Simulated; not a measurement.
# ScHOF2 (SMILES [OH][Sc]([F])[F]): B3LYP/6-31G(d) (spherical functions)

Aim: the vertical singlet–triplet gap of ScHOF2 at B3LYP/6-31G* (spherical functions), from 2 runs. 

The calculation is run with an electronic-structure code.

## (1) The system as given

The species is ScHOF2 (5 atoms), meant as a singlet with charge 0. SMILES: `[OH][Sc]([F])[F]`. The shape is that of a PBE0-D4/def2-TZVP optimisation. This is one conformer, not always the lowest.

Bond lengths: O1–Sc2 1.852 Å, Sc2–F3 1.847 Å, Sc2–F4 1.847 Å, O1–H5 0.952 Å. Angles: O1–Sc2–F3 120.7°, O1–Sc2–F4 120.7°, F3–Sc2–F4 118.6°, Sc2–O1–H5 179.9°.

## (2) The energy at B3LYP/6-31G(d) (spherical functions)

molecule.yaml

```yaml
crystal:
  periodic: [false, false, false]
  atoms:
    - {symbol: O, position_ang: [-0.378000, 1.190600, -0.292600]}
    - {symbol: Sc, position_ang: [0.175400, -0.529500, 0.112900]}
    - {symbol: F, position_ang: [1.563500, -0.818700, 1.296800]}
    - {symbol: F, position_ang: [-0.649300, -1.991500, -0.658200]}
    - {symbol: H, position_ang: [-0.661800, 2.075600, -0.500500]}
basis:
  gaussian:
    orbitals: 6-31G_st_-spherical.json
magnetization:
  spin_polarized: false
  initial_magnetization: 0
hamiltonian:
  xc: {name: B3LYP}
accuracy: high
output: {orbitals: {seedname: orbitals}}
```

The basis set 6-31G* is read from a file made from the Basis Set Exchange's data (not shown).

Launch:

```sh
$ dft run molecule.yaml --threads 1 --pin off --max-ram 2610MiB --events-out events.jsonl --progress --plain --runs-dir runs
```

What it wrote:

```text
Warning: RAYON_NUM_THREADS=1 ignored (pool sized by the plan → 1); use --threads N
Functional definition: B3LYP
  name "B3LYP"
  parameter a0 = 0.2
  parameter ax = 0.72
  parameter ac = 0.81
  exchange = (1 - a0 - ax)*slater_x + ax*b88_x + a0*exact_x
  correlation = (1 - ac)*vwn_rpa_c + ac*lyp_c
1646 factors; integrals over basis functions are off by at most 5.1e-9 eV
mean field evaluation 1: about -28190.6111 eV, gradient 8.1e1 eV
mean field evaluation 2: about -27985.4201 eV, gradient 3.3e2 eV
mean field evaluation 4: about -28201.5228 eV, gradient 1.0e1 eV
mean field evaluation 8: about -28201.8085 eV, gradient 1.3e0 eV
mean field evaluation 16: about -28201.8116 eV, gradient 1.0e-4 eV
mean field -28201.81164903 eV, -1036.3974622274 hartree, gradient 4.2e-8 eV, S^2 0.000000; 0 other end points of the search recorded, 0 dependent functions left out
reference -28201.81168681 eV, -1036.3974636157 hartree; 24, 24 occupied and 54, 54 virtual orbitals, 1646 factors
Total energy: -28201.81168681 eV, -1036.3974636157 hartree
```

Run time: 8.1 s. Hardware: 1 thread of Arm Neoverse V1, shared host; peak memory 0.26 GiB.

## (3) The triplet, same level

run.yaml

```yaml
basis:
  gaussian: {orbitals: 6-31G_st_-spherical.json}
crystal:
  periodic: [false, false, false]
  atoms:
    - symbol: O
      position_ang: [-0.378000, 1.190600, -0.292600]
    - symbol: Sc
      position_ang: [0.175400, -0.529500, 0.112900]
    - symbol: F
      position_ang: [1.563500, -0.818700, 1.296800]
    - symbol: F
      position_ang: [-0.649300, -1.991500, -0.658200]
    - symbol: H
      position_ang: [-0.661800, 2.075600, -0.500500]
magnetization: {spin_polarized: true, initial_magnetization: 2}
hamiltonian: {xc: {name: B3LYP}}
accuracy: high
output: {orbitals: {seedname: orbitals}}
```

The basis set 6-31G* is read from a file made from the Basis Set Exchange's data (not shown).

Launch:

```sh
$ dft run run.yaml --threads 1 --pin off --max-ram 2610MiB --events-out events.jsonl --progress --plain --runs-dir runs
```

What it wrote, shortened:

```text
Warning: RAYON_NUM_THREADS=1 ignored (pool sized by the plan → 1); use --threads N
[... 2 set-up lines as earlier in the session ...]
[...]
1646 factors; integrals over basis functions are off by at most 5.1e-9 eV
[...]
mean field -28196.33517418 eV, -1036.1962054885 hartree, gradient 9.9e-8 eV, S^2 2.006505; 10 other end points of the search recorded, 0 dependent functions left out
reference -28196.33520927 eV, -1036.1962067782 hartree; 25, 23 occupied and 53, 55 virtual orbitals, 1646 factors
Total energy: -28196.33520927 eV, -1036.1962067782 hartree
```

It took 55 s on 1 thread of Arm Neoverse V1, shared host; peak memory 0.49 GiB.

## (4) Summary of results

At B3LYP/6-31G* (spherical functions):

| quantity | value |
| --- | --- |
| singlet: total energy | -1036.39746 Eh |
| singlet: HOMO energy | -8.35 eV |
| singlet: LUMO energy | -2.09 eV |
| singlet: HOMO–LUMO gap | 6.26 eV |
| triplet: total energy | -1036.19621 Eh |
| triplet: HOMO energy (highest over α and β) | -3.44 eV |
| triplet: ⟨S²⟩ | 2.007 |
| vertical energy of the triplet above the singlet | 5.476 eV |

At this shape the triplet lies 5.48 eV (528 kJ/mol) above the singlet.
